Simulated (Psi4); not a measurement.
# CH6AlFSi (SMILES C[SiH2][AlH][F]) at PBE/6-311+G(d,p) (Coulomb fitting set, sweep point 1)

What is the vertical electron affinity of CH6AlFSi at PBE/6-311+G** (Coulomb fitting set, sweep point 1)? 

Program for the calculation: Psi4 1.11.

4 further runs of the same task are left out: 4 that didn't finish. Runs told in other sessions of the task aren't counted.

### Step 1. The structure to begin with

The species is CH6AlFSi (10 atoms), meant as a singlet with charge 0. As SMILES, `C[SiH2][AlH][F]`. The shape is that of a PBE0-D4/def2-TZVP optimisation. This is one conformer, not always the lowest.

Bond lengths: C1–Si2 1.882 Å, Si2–Al3 2.453 Å, Al3–F4 1.655 Å, C1–H5 1.092 Å, C1–H6 1.092 Å, C1–H7 1.092 Å, Si2–H8 1.493 Å, Si2–H9 1.493 Å, Al3–H10 1.586 Å. Some angles: C1–Si2–Al3 113.1°, Si2–Al3–F4 117.3°, C1–Si2–H8 109.7°, C1–Si2–H9 109.6°, Al3–Si2–H8 109.0°, Al3–Si2–H9 108.9°, Si2–C1–H5 110.6°, Si2–C1–H6 111.0°, Si2–C1–H7 111.0°, Si2–Al3–H10 127.4°.

### Step 2. The energy at PBE/6-311+G(d,p) (Coulomb fitting set, sweep point 1)

Contents of calc.dat:

```
memory 1600 MB

molecule {
  0 1
  C      0.209300     1.522100    -0.549700
  Si    -0.487300     0.185700     0.578100
  Al     0.320500    -2.061900     0.018500
  F     -0.271300    -3.324400     0.910100
  H     -0.171000     2.504900    -0.262800
  H     -0.069900     1.340800    -1.589900
  H      1.299800     1.551100    -0.495300
  H     -1.978700     0.198000     0.509600
  H     -0.129200     0.490400     1.995500
  H      1.361100    -2.457900    -1.111000
  symmetry c1
}

set {
  puream               true
  scf_type             df
  dft_radial_points    99
  dft_spherical_points 590
  df_basis_scf         def2-universal-jfit
}

energy_value, wavefunction = energy("pbe/6-311+G**", return_wfn=True)
print_variables()
```

Started as:

```bash
$ psi4 calc.dat calc.out -n 1
```

calc.out:

```text
[...]
  Running in c1 symmetry.
[...]
  Nuclear repulsion =  191.941246076337649
[...]
  Multiplicity = 1
[...]
  Nalpha       = 24
  Nbeta        = 24
[...]
    Number of basis functions: 140
[...]
   @DF-RKS iter   1:  -672.63674606571180   -2.77101e-01   7.77196e-03 DIIS/ADIIS
[...]
   @DF-RKS iter   9:  -673.15494892925392   -7.08509e-08   6.02925e-07 DIIS
[...]
    Orbital Energies [Eh]
    ---------------------
    Doubly Occupied:
       1A    -65.382289     2A    -55.384002     3A    -24.213604
       4A     -9.877752     5A     -5.042050     6A     -3.946681
       7A     -3.452194     8A     -3.452113     9A     -3.451672
      10A     -2.555302    11A     -2.547927    12A     -2.543939
      13A     -1.043967    14A     -0.643468    15A     -0.468689
      16A     -0.404463    17A     -0.376096    18A     -0.374122
      19A     -0.350005    20A     -0.348998    21A     -0.318394
      22A     -0.301511    23A     -0.297566    24A     -0.238273
[...]
  @DF-RKS Final Energy:  -673.15494892925392
   => Energetics <=
    Nuclear Repulsion Energy =            191.9412460763376487
    One-Electron Energy =               -1315.4525582812539142
    Two-Electron Energy =                 507.6528086517643601
    DFT Exchange-Correlation Energy =     -57.2964453761020067
    Empirical Dispersion Energy =           0.0000000000000000
    VV10 Nonlocal Energy =                  0.0000000000000000
    Total Energy =                       -673.1549489292539192
[...]
 Multipole Moments:
 ------------------------------------------------------------------------------------
     Multipole            Electronic (a.u.)      Nuclear  (a.u.)        Total (a.u.)
 ------------------------------------------------------------------------------------
 L = 1.  Multiply by 2.5417464519 to convert [e a0] to [Debye]
 Dipole X            :         -0.2903145            0.5408093            0.2504948
 Dipole Y            :        -11.4388469           12.2152278            0.7763809
 Dipole Z            :          2.4048496           -2.8410286           -0.4361790
 Magnitude           :                                                    0.9250768
[...]
```

Wall time 18 s (1 thread of Intel Xeon 6975P-C (Granite Rapids), shared host); peak memory 1.1 GiB.

### Step 3. The doublet anion

Contents of ch6alfsi.in:

```
memory 1600 MB

molecule molecule1 {
  -1 2
  C      0.209300     1.522100    -0.549700
  Si    -0.487300     0.185700     0.578100
  Al     0.320500    -2.061900     0.018500
  F     -0.271300    -3.324400     0.910100
  H     -0.171000     2.504900    -0.262800
  H     -0.069900     1.340800    -1.589900
  H      1.299800     1.551100    -0.495300
  H     -1.978700     0.198000     0.509600
  H     -0.129200     0.490400     1.995500
  H      1.361100    -2.457900    -1.111000
  symmetry c1
}

set basis 6-311+G**
set reference uks
set puream true
set scf_type df
set dft_radial_points 99
set dft_spherical_points 590
set df_basis_scf def2-universal-jfit
set maxiter 100

e, wfn = energy("pbe", return_wfn=True)
print_variables()
```

Started as:

```bash
$ psi4 -n 1 ch6alfsi.in ch6alfsi.out
```

ch6alfsi.out:

```text
[...]
  Running in c1 symmetry.
[...]
  Nuclear repulsion =  191.941246076337649
[...]
  Multiplicity = 2
[...]
  Nalpha       = 25
  Nbeta        = 24
[...]
    Number of basis functions: 140
[...]
   @DF-UKS iter   1:  -672.55680037933871   -1.97155e-01   8.07257e-03 ADIIS/DIIS
[...]
   @DF-UKS iter  10:  -673.16572218673321   -7.41190e-08   7.22889e-07 DIIS
[...]
   @S^2 Observed:                7.536176359E-01
[...]
    Orbital Energies [Eh]
    ---------------------
    Alpha Occupied:
       1A    -65.219437     2A    -55.170140     3A    -24.027206
       4A     -9.737499     5A     -4.878059     6A     -3.734087
       7A     -3.288620     8A     -3.288208     9A     -3.287384
      10A     -2.340718    11A     -2.335857    12A     -2.332835
      13A     -0.860364    14A     -0.503011    15A     -0.308127
      16A     -0.236908    17A     -0.235956    18A     -0.221026
      19A     -0.168974    20A     -0.168273    21A     -0.148750
      22A     -0.145240    23A     -0.134645    24A     -0.060053
      25A      0.066034
    Alpha Virtual:
[...]
  @DF-UKS Final Energy:  -673.16572218673321
   => Energetics <=
    Nuclear Repulsion Energy =            191.9412460763376487
    One-Electron Energy =               -1323.8205398240727391
    Two-Electron Energy =                 516.1881490181243635
    DFT Exchange-Correlation Energy =     -57.4745774571224359
    Empirical Dispersion Energy =           0.0000000000000000
    VV10 Nonlocal Energy =                  0.0000000000000000
    Total Energy =                       -673.1657221867332055
  UHF NO Occupations:
  HONO-2 :   23  A 1.9998556
  HONO-1 :   24  A 1.9984274
[...]
 Multipole Moments:
 ------------------------------------------------------------------------------------
     Multipole            Electronic (a.u.)      Nuclear  (a.u.)        Total (a.u.)
 ------------------------------------------------------------------------------------
 L = 1.  Multiply by 2.5417464519 to convert [e a0] to [Debye]
 Dipole X            :         -0.9282664            0.5408093           -0.3874571
 Dipole Y            :        -10.4546156           12.2152278            1.7606122
 Dipole Z            :          3.0016592           -2.8410286            0.1606306
 Magnitude           :                                                    1.8098841
[...]
```

Wall time 27 s (1 thread of Intel Xeon 6975P-C (Granite Rapids), shared host); peak memory 1.1 GiB.

### Step 4. Outcome

Level: PBE/6-311+G** (Coulomb fitting set, sweep point 1).

| quantity | value |
| --- | --- |
| singlet CH6AlFSi: total energy | -673.15495 Eh |
| singlet CH6AlFSi: dipole moment | 2.35 D |
| singlet CH6AlFSi: HOMO energy | -6.48 eV |
| singlet CH6AlFSi: LUMO energy | -2.44 eV |
| singlet CH6AlFSi: HOMO–LUMO gap | 4.04 eV |
| doublet anion: total energy | -673.16572 Eh |
| doublet anion: HOMO energy (highest over α and β) | 1.80 eV |
| doublet anion: LUMO energy (lowest over α and β) | 2.38 eV |
| doublet anion: ⟨S²⟩ | 0.754 |
| vertical electron affinity (to the doublet anion) | 0.293 eV |

At fixed nuclei the extra electron is bound by 0.29 eV (28.3 kJ/mol). The HOMO (doublet anion) lies at positive energy, 1.80 eV, from the functional's self-interaction, a short basis or an electron that isn't bound; only total energies against the neutral tell.
